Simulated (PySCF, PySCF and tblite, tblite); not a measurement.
# C₆H₁₁F: conformers and averaged spectra, part 2 of 2

PySCF and tblite. Atoms count from 0. Earlier steps stand in the parts before.

## 9. Couplings, conformer 1: B3LYP/pcJ-1+pcSseg-1

What the job is given:

```
{"job": {"xc": "B3LYP", "basis": {"default": "pcSseg-1", "H": "pcJ-1", "F": "pcJ-1"}, "nuclei": ["H", "F", "P", "Si", "B"], "kind": "j"}, "charge": 0, "multiplicity": 1}
F      0.687045     2.641260    -0.002168
C      0.359702     1.350993     0.365110
C      1.393023     0.391389    -0.190721
C      1.030529    -1.054506     0.133606
C     -0.372947    -1.399306    -0.354992
C     -1.406117    -0.422196     0.197402
C     -1.036108     1.022121    -0.126901
H      0.378012     1.311532     1.471523
H      1.432546     0.536215    -1.284644
H      2.387574     0.654114     0.203017
H      1.774507    -1.737071    -0.306668
H      1.081747    -1.207939     1.226933
H     -0.633615    -2.432537    -0.074631
H     -0.391877    -1.361248    -1.459183
H     -1.471546    -0.545539     1.293763
H     -2.408615    -0.652077    -0.196768
H     -1.757491     1.728861     0.312891
H     -1.055129     1.182253    -1.219227
```

The program printed:

```text
coarse grid: 14424 points
cycle   1  E = -334.9731736705  dE =  6.330e-01  |g| = 5.993e-01  |ddm| = 3.160e+00
cycle   2  E = -334.9283961556  dE =  4.478e-02  |g| = 8.099e-01  |ddm| = 1.134e+00
cycle   3  E = -335.0474822443  dE = -1.191e-01  |g| = 5.765e-02  |ddm| = 6.516e-01
cycle   4  E = -335.0478595825  dE = -3.773e-04  |g| = 3.355e-02  |ddm| = 5.662e-02
cycle   5  E = -335.0480727331  dE = -2.132e-04  |g| = 8.584e-03  |ddm| = 3.292e-02
cycle   6  E = -335.0480877185  dE = -1.499e-05  |g| = 1.386e-03  |ddm| = 8.941e-03
cycle   7  E = -335.0480881072  dE = -3.887e-07  |g| = 4.167e-04  |ddm| = 1.373e-03
final grid: 137944 points
cycle   8  E = -335.1096776394  dE = -8.310e-05  |g| = 7.026e-03  |ddm| = 2.424e-02
cycle   9  E = -335.1096652139  dE =  1.243e-05  |g| = 1.060e-02  |ddm| = 1.332e-02
cycle  10  E = -335.1096885598  dE = -2.335e-05  |g| = 8.240e-04  |ddm| = 8.328e-03
cycle  11  E = -335.1096886526  dE = -9.275e-08  |g| = 3.469e-04  |ddm| = 9.651e-04
cycle  12  E = -335.1096886725  dE = -1.996e-08  |g| = 6.172e-05  |ddm| = 2.911e-04
cycle  13  E = -335.1096886733  dE = -7.650e-10  |g| = 1.037e-05  |ddm| = 6.477e-05
converged SCF energy = -335.1096886733

Indirect spin-spin couplings (Hz)
  i      j    bonds     total        FC       PSO       DSO        SD
  0 F    7 H    2     56.464    51.835     8.790    -0.822    -3.339
  0 F    8 H    3      9.168     8.623     0.849     0.150    -0.455
  0 F    9 H    3      6.008     5.272     1.210    -0.041    -0.433
  0 F   10 H    4      4.146     4.238     1.035    -1.253     0.127
  0 F   11 H    4     -1.804    -1.628     0.740    -1.038     0.121
  0 F   12 H    5      4.643     5.009     0.951    -1.318     0.000
  0 F   13 H    5      0.165     0.358     0.630    -0.748    -0.076
  0 F   14 H    4     -1.801    -1.623     0.738    -1.038     0.122
  0 F   15 H    4      4.162     4.255     1.033    -1.254     0.127
  0 F   16 H    3      5.893     5.148     1.223    -0.049    -0.429
  0 F   17 H    3      9.147     8.597     0.857     0.147    -0.454
  7 H    8 H    3     11.564    11.992     2.182    -2.610         -
  7 H    9 H    3      5.142     5.163    -0.110     0.089         -
  7 H   10 H    4     -0.769    -0.566     1.179    -1.383         -
  7 H   12 H    5     -0.168     0.002     0.816    -0.985         -
  7 H   13 H    5     -0.222     0.024     1.179    -1.426         -
  7 H   15 H    4     -0.769    -0.565     1.179    -1.382         -
  7 H   16 H    3      5.146     5.167    -0.113     0.093         -
  7 H   17 H    3     11.550    11.978     2.181    -2.609         -
  8 H    9 H    2    -13.901   -13.935     1.681    -1.648         -
  8 H   10 H    3      4.495     4.553     0.072    -0.130         -
  8 H   11 H    3     14.938    15.313     2.182    -2.557         -
  8 H   12 H    4     -0.484    -0.264     1.215    -1.434         -
  8 H   14 H    5     -0.282    -0.029     1.206    -1.459         -
  8 H   16 H    4     -0.598    -0.366     1.281    -1.513         -
  9 H   10 H    3      3.696     3.783     0.199    -0.286         -
  9 H   11 H    3      3.901     3.943     0.051    -0.094         -
  9 H   12 H    4      1.207     1.419     1.440    -1.652         -
  9 H   13 H    4     -0.591    -0.373     1.217    -1.435         -
  9 H   16 H    4      2.073     2.335     1.556    -1.818         -
  9 H   17 H    4     -0.599    -0.367     1.281    -1.513         -
 10 H   11 H    2    -15.349   -15.340     1.839    -1.848         -
 10 H   12 H    3      3.044     3.149     0.263    -0.367         -
 10 H   13 H    3      4.197     4.258     0.094    -0.155         -
 10 H   14 H    4     -0.537    -0.306     1.239    -1.470         -
 10 H   15 H    4      2.072     2.288     1.467    -1.683         -
 11 H   12 H    3      4.208     4.264     0.087    -0.143         -
 11 H   13 H    3     14.257    14.649     2.224    -2.616         -
 11 H   14 H    4     -0.153    -0.318    -1.221     1.386         -
 11 H   15 H    4     -0.538    -0.306     1.238    -1.470         -
 11 H   17 H    5     -0.282    -0.029     1.207    -1.460         -
 12 H   13 H    2    -14.928   -14.914     1.870    -1.884         -
 12 H   14 H    3      4.207     4.263     0.086    -0.142         -
 12 H   15 H    3      3.043     3.147     0.263    -0.367         -
 12 H   16 H    4      1.198     1.410     1.439    -1.652         -
 12 H   17 H    4     -0.485    -0.266     1.215    -1.434         -
 13 H   14 H    3     14.264    14.656     2.224    -2.616         -
 13 H   15 H    3      4.195     4.257     0.095    -0.156         -
 13 H   16 H    4     -0.593    -0.375     1.217    -1.435         -
 14 H   15 H    2    -15.364   -15.356     1.838    -1.846         -
 14 H   16 H    3      3.911     3.954     0.049    -0.091         -
 14 H   17 H    3     14.924    15.299     2.181    -2.556         -
 15 H   16 H    3      3.689     3.776     0.199    -0.286         -
 15 H   17 H    3      4.498     4.556     0.072    -0.130         -
 16 H   17 H    2    -13.892   -13.925     1.683    -1.650         -
```

Run time: 47 s. Hardware: 1 thread of Arm Neoverse V2, shared host; peak memory 1.1 GiB.

Key values: HOMO -8.28 eV, LUMO 0.97 eV; dipole 2.02 D.

## 10. Couplings, conformer 2: B3LYP/pcJ-1+pcSseg-1

What the job is given:

```
{"job": {"xc": "B3LYP", "basis": {"default": "pcSseg-1", "H": "pcJ-1", "F": "pcJ-1"}, "nuclei": ["H", "F", "P", "Si", "B"], "kind": "j"}, "charge": 0, "multiplicity": 1}
F      1.781317    -0.106299     1.276066
C      1.455160     0.030873    -0.067496
C      0.644499     1.303642    -0.235894
C     -0.703013     1.205282     0.472283
C     -1.482212    -0.025703     0.018588
C     -0.662883    -1.298593     0.208383
C      0.684377    -1.203751    -0.500693
H      2.407657     0.104734    -0.621430
H      1.230251     2.155627     0.144130
H      0.495728     1.474095    -1.316732
H     -0.524106     1.142736     1.558924
H     -1.288439     2.122704     0.301256
H     -1.745462     0.082793    -1.049820
H     -2.435335    -0.098817     0.566690
H     -1.219560    -2.178360    -0.151674
H     -0.482029    -1.457958     1.284677
H      0.537141    -1.149323    -1.593726
H      1.298150    -2.097366    -0.305187
```

The program printed:

```text
coarse grid: 14424 points
cycle   1  E = -334.9689843055  dE =  6.284e-01  |g| = 6.147e-01  |ddm| = 3.168e+00
cycle   2  E = -334.9075609949  dE =  6.142e-02  |g| = 8.717e-01  |ddm| = 1.171e+00
cycle   3  E = -335.0476268697  dE = -1.401e-01  |g| = 6.758e-02  |ddm| = 7.091e-01
cycle   4  E = -335.0481941416  dE = -5.673e-04  |g| = 3.624e-02  |ddm| = 6.712e-02
cycle   5  E = -335.0484374357  dE = -2.433e-04  |g| = 8.937e-03  |ddm| = 3.425e-02
cycle   6  E = -335.0484534592  dE = -1.602e-05  |g| = 1.494e-03  |ddm| = 9.094e-03
cycle   7  E = -335.0484539372  dE = -4.780e-07  |g| = 3.818e-04  |ddm| = 1.284e-03
final grid: 137944 points
cycle   8  E = -335.1099502380  dE = -8.444e-05  |g| = 7.047e-03  |ddm| = 2.819e-02
cycle   9  E = -335.1099384029  dE =  1.184e-05  |g| = 1.058e-02  |ddm| = 1.309e-02
cycle  10  E = -335.1099607868  dE = -2.238e-05  |g| = 6.907e-04  |ddm| = 7.956e-03
cycle  11  E = -335.1099608459  dE = -5.913e-08  |g| = 3.540e-04  |ddm| = 7.737e-04
cycle  12  E = -335.1099608686  dE = -2.265e-08  |g| = 6.666e-05  |ddm| = 3.013e-04
cycle  13  E = -335.1099608695  dE = -8.736e-10  |g| = 6.935e-06  |ddm| = 6.828e-05
converged SCF energy = -335.1099608695

Indirect spin-spin couplings (Hz)
  i      j    bonds     total        FC       PSO       DSO        SD
  0 F    7 H    2     55.658    51.363     8.583    -0.793    -3.495
  0 F    8 H    3      8.842     7.544     1.633     0.120    -0.455
  0 F    9 H    3     40.430    42.004     0.524    -1.904    -0.194
  0 F   10 H    4      0.973     1.149    -1.285     1.240    -0.130
  0 F   11 H    4      0.872     1.158     1.075    -1.208    -0.154
  0 F   12 H    5      1.995     1.720     1.612    -1.220    -0.117
  0 F   14 H    4      0.870     1.157     1.075    -1.208    -0.153
  0 F   15 H    4      0.959     1.134    -1.288     1.242    -0.129
  0 F   16 H    3     40.431    42.004     0.525    -1.904    -0.194
  0 F   17 H    3      8.845     7.549     1.631     0.121    -0.456
  7 H    8 H    3      4.213     4.270     0.013    -0.070         -
  7 H    9 H    3      2.105     2.108    -0.139     0.136         -
  7 H   10 H    4     -0.875    -0.596     1.416    -1.695         -
  7 H   11 H    4      0.469     0.693     1.462    -1.687         -
  7 H   13 H    5      0.492     0.766     1.482    -1.757         -
  7 H   14 H    4      0.470     0.694     1.462    -1.687         -
  7 H   15 H    4     -0.874    -0.596     1.416    -1.695         -
  7 H   16 H    3      2.102     2.105    -0.138     0.135         -
  7 H   17 H    3      4.218     4.275     0.014    -0.070         -
  8 H    9 H    2    -15.456   -15.478     1.775    -1.754         -
  8 H   10 H    3      4.307     4.335    -0.088     0.061         -
  8 H   11 H    3      2.923     3.006     0.196    -0.279         -
  8 H   12 H    4     -0.592    -0.374     1.228    -1.447         -
  8 H   13 H    4      1.502     1.718     1.447    -1.662         -
  8 H   14 H    5      0.522     0.784     1.486    -1.748         -
  8 H   17 H    4      2.204     2.467     1.557    -1.821         -
  9 H   10 H    3     14.938    15.317     2.174    -2.554         -
  9 H   11 H    3      4.881     4.934     0.092    -0.146         -
  9 H   13 H    4     -0.569    -0.345     1.230    -1.454         -
  9 H   15 H    5     -0.276    -0.009     1.225    -1.493         -
  9 H   16 H    4      1.077     0.899    -1.249     1.428         -
 10 H   11 H    2    -14.934   -14.935     1.790    -1.789         -
 10 H   12 H    3     14.585    14.967     2.182    -2.563         -
 10 H   13 H    3      4.128     4.173     0.047    -0.093         -
 10 H   14 H    4     -0.586    -0.365     1.211    -1.432         -
 10 H   16 H    5     -0.276    -0.009     1.225    -1.493         -
 11 H   12 H    3      4.006     4.066     0.100    -0.160         -
 11 H   13 H    3      3.338     3.436     0.227    -0.325         -
 11 H   14 H    4      1.444     1.661     1.459    -1.676         -
 11 H   15 H    4     -0.585    -0.364     1.211    -1.432         -
 11 H   17 H    5      0.518     0.780     1.486    -1.748         -
 12 H   13 H    2    -14.745   -14.739     1.845    -1.852         -
 12 H   14 H    3      4.007     4.067     0.101    -0.161         -
 12 H   15 H    3     14.592    14.974     2.183    -2.564         -
 12 H   17 H    4     -0.591    -0.373     1.228    -1.447         -
 13 H   14 H    3      3.340     3.439     0.226    -0.325         -
 13 H   15 H    3      4.123     4.168     0.048    -0.093         -
 13 H   16 H    4     -0.566    -0.342     1.230    -1.454         -
 13 H   17 H    4      1.505     1.720     1.447    -1.663         -
 14 H   15 H    2    -14.930   -14.931     1.790    -1.789         -
 14 H   16 H    3      4.870     4.924     0.094    -0.148         -
 14 H   17 H    3      2.929     3.012     0.196    -0.279         -
 15 H   16 H    3     14.933    15.313     2.174    -2.554         -
 15 H   17 H    3      4.301     4.329    -0.088     0.060         -
 16 H   17 H    2    -15.454   -15.475     1.775    -1.753         -
```

Wall time 46 s (1 thread of Arm Neoverse V2, shared host); peak memory 1.1 GiB.

This run: HOMO -8.28 eV, LUMO 0.94 eV; dipole 1.69 D.

## 11. The ensemble: properties at PBE0/pcSseg-1 in chloroform

What the job is given:

```
{"job": {"study": "conf", "smiles": "FC1CCCCC1", "search": {"seed": 7539, "n_embed": 90, "ff_keep": 14, "window": 3.0, "nmax": 8, "temps": [250, 273.15, 298.15, 323.15, 373.15], "t_ref": 298.15, "order": 0.001, "geom": true}, "level": {"nmr": {"xc": "PBE0", "basis": "pcSseg-1", "solvent": "chloroform"}, "sp": {"xc": "B3LYP", "basis": "def2-TZVP", "solvent": "chloroform"}, "j": {"xc": "B3LYP", "basis": {"default": "pcSseg-1", "H": "pcJ-1", "F": "pcJ-1"}, "nuclei": ["H", "F", "P", "Si", "B"], "top": 4}}, "kind": "conf"}, "charge": 0, "multiplicity": 1}
F      0.687045     2.641260    -0.002168
C      0.359702     1.350993     0.365110
C      1.393023     0.391389    -0.190721
C      1.030529    -1.054506     0.133606
C     -0.372947    -1.399306    -0.354992
C     -1.406117    -0.422196     0.197402
C     -1.036108     1.022121    -0.126901
H      0.378012     1.311532     1.471523
H      1.432546     0.536215    -1.284644
H      2.387574     0.654114     0.203017
H      1.774507    -1.737071    -0.306668
H      1.081747    -1.207939     1.226933
H     -0.633615    -2.432537    -0.074631
H     -0.391877    -1.361248    -1.459183
H     -1.471546    -0.545539     1.293763
H     -2.408615    -0.652077    -0.196768
H     -1.757491     1.728861     0.312891
H     -1.055129     1.182253    -1.219227
```

The program printed:

```text
conformer  sym    E(xTB)   E(DFT)   G(298.15 K)  weight  dipole/D
    1     Cs      0.000    0.000    0.000   0.6883    2.416
    2     Cs      0.744    0.464    0.469   0.3117    2.091

mean shielding (ppm) by class
class atoms           250 K   273.15 K   298.15 K   323.15 K   373.15 K
  0 F  0            380.728    381.012    381.274    381.498    381.859
  1 C  1             93.253     93.303      93.35     93.389     93.454
  2 C  2,6          149.942    149.975    150.005     150.03    150.071
  3 C  3,5          159.537    159.595    159.648    159.693    159.767
  4 C  4            157.329    157.317    157.307    157.297    157.283
  5 H  7             26.847      26.84     26.834     26.829      26.82
  6 H  8,17           29.84     29.829      29.82     29.811     29.798
  7 H  9,16          29.475     29.486     29.496     29.505     29.519
  8 H  10,15         29.587     29.588     29.588     29.589      29.59
  9 H  11,14         30.016     30.012     30.009     30.007     30.003
 10 H  12            29.882     29.886      29.89     29.894       29.9
 11 H  13            30.077     30.068      30.06     30.053     30.042
```

The search (ETKDG and KDG, MMFF94s, GFN2-xTB) embedded 90 structures, kept 5 distinct ones after the force field and 3 after xTB; 2 were carried on (window 3.0 kcal/mol at the search's own energies). Energies: B3LYP/def2-TZVP in chloroform with D3(BJ).

Conformer by conformer (298 K):

```csv
no.,group,mirror pair,ΔE xTB,ΔE DFT,ΔG,weight (%),μ (D),"A, B, C (GHz)"
1,Cs,no,0.00,0.00,0.00,68.8,2.42,"4.34, 2.20, 1.60"
2,Cs,no,0.74,0.46,0.47,31.2,2.09,"3.57, 2.67, 2.01"
```

Energies in kcal/mol. ΔG holds xTB vibrations and rotation, symmetry numbers and mirror pairs.

Weights (%) by temperature:

```csv
no.,250 K,273 K,298 K,323 K,373 K
1,71.8,70.3,68.8,67.6,65.6
2,28.2,29.7,31.2,32.4,34.4
```

How the weights hang on the way they are made:

```csv
scheme,1,2,mean μ (D)
DFT free energy,69,31,2.31
"DFT energy, symmetry counted",69,31,2.31
DFT energy alone,69,31,2.31
"xTB energy, symmetry counted",78,22,2.34
xTB free energy,78,22,2.34
lowest conformer only,100,0,2.42
equal weights,50,50,2.25
conformers found from three starts alone,100,0,2.42
```

Shifts against references run at the same level (13C TMS 185.2, 1H TMS 31.25, 19F CFCl3 179.6 ppm of shielding), by class of atoms, at 298 K:

```csv
atoms,environment,no. 1,no. 2,average
C1,sp3 CH bonded to F,92.8,89.6,91.8
"C2, C6",sp3 CH2 in a ring,35.8,33.7,35.2
C4,sp3 CH2 in a ring,27.6,28.4,27.9
"C3, C5",sp3 CH2 in a ring,26.7,23.0,25.5
H7,hydrogen on an sp3 CH bonded to F,4.27,4.72,4.41
"H9, H16",hydrogen on an sp3 CH2 in a ring,1.97,1.27,1.75
"H10, H15",hydrogen on an sp3 CH2 in a ring,1.67,1.63,1.66
"H8, H17",hydrogen on an sp3 CH2 in a ring,1.22,1.89,1.43
H12,hydrogen on an sp3 CH2 in a ring,1.45,1.16,1.36
"H11, H14",hydrogen on an sp3 CH2 in a ring,1.17,1.38,1.24
H13,hydrogen on an sp3 CH2 in a ring,1.01,1.58,1.19
F0,fluorine on an sp3 carbon,-196.0,-214.2,-201.7
```

Couplings (Hz, B3LYP/pcJ-1+pcSseg-1; one pair named for each class, the eight largest averages at most for each number of bonds), from conformers that hold 100 % of the weight:

```csv
pair,bonds,no. 1,no. 2,average
F0–H7,2,56.5,55.7,56.2
H10–H11,2,-15.4,-14.9,-15.2
H12–H13,2,-14.9,-14.7,-14.9
H8–H9,2,-13.9,-15.5,-14.4
F0–H9,3,6.0,40.4,16.7
H8–H11,3,14.9,2.9,11.2
H11–H13,3,14.3,3.3,10.9
H7–H8,3,11.6,4.2,9.3
F0–H8,3,9.2,8.8,9.1
H9–H10,3,3.7,14.9,7.2
H10–H12,3,3.0,14.6,6.6
H8–H10,3,4.5,4.3,4.4
F0–H10,4,4.2,1.0,3.2
H9–H16,4,2.1,1.1,1.8
H10–H15,4,2.1,0.0,1.4
F0–H11,4,-1.8,0.9,-1.0
H9–H12,4,1.2,0.0,0.8
H7–H10,4,-0.8,-0.9,-0.8
H8–H17,4,0.0,2.2,0.7
H9–H13,4,-0.6,-0.6,-0.6
```

Effective distances for nuclear Overhauser effects, ⟨r⁻⁶⟩^(−1/6) as a mean over all pairs of two classes, so longer than the nearest pair where a class holds remote atoms (Å): H12···H13 1.77; H10···H11 1.98; H8···H9 1.99; H7···H9 2.46; H10···H13 2.48; H11···H12 2.48; H10···H12 2.62; H8···H10 2.77.

## 12. Outcome

This closing draws on all 2 parts.

```
                                         quantity                                                value
                                       conformers  2; the first in weight is no. 1 (Cs), 69 % at 298 K
                          root-mean-square dipole                                               2.32 D
averaged 13C shifts (PBE0/pcSseg-1 in chloroform)                           91.8, 35.2, 27.9, 25.5 ppm
 averaged 1H shifts (PBE0/pcSseg-1 in chloroform)         4.41, 1.75, 1.66, 1.43, 1.36, 1.24, 1.19 ppm
averaged 19F shifts (PBE0/pcSseg-1 in chloroform)                                           -201.7 ppm
```

What this shows: At 298 K conformer 1 holds 69 % of the ensemble (72 % at 250 K, 66 % at 373 K). Among conformers over 5 %, H9, H16 differ by 0.70 ppm, while the average moves by 0.04 ppm from 250 to 373 K. Among vicinal couplings, F0–H9 differs most between the conformers listed (6.0 for no. 1, 40.4 for no. 2; average 16.7 Hz).
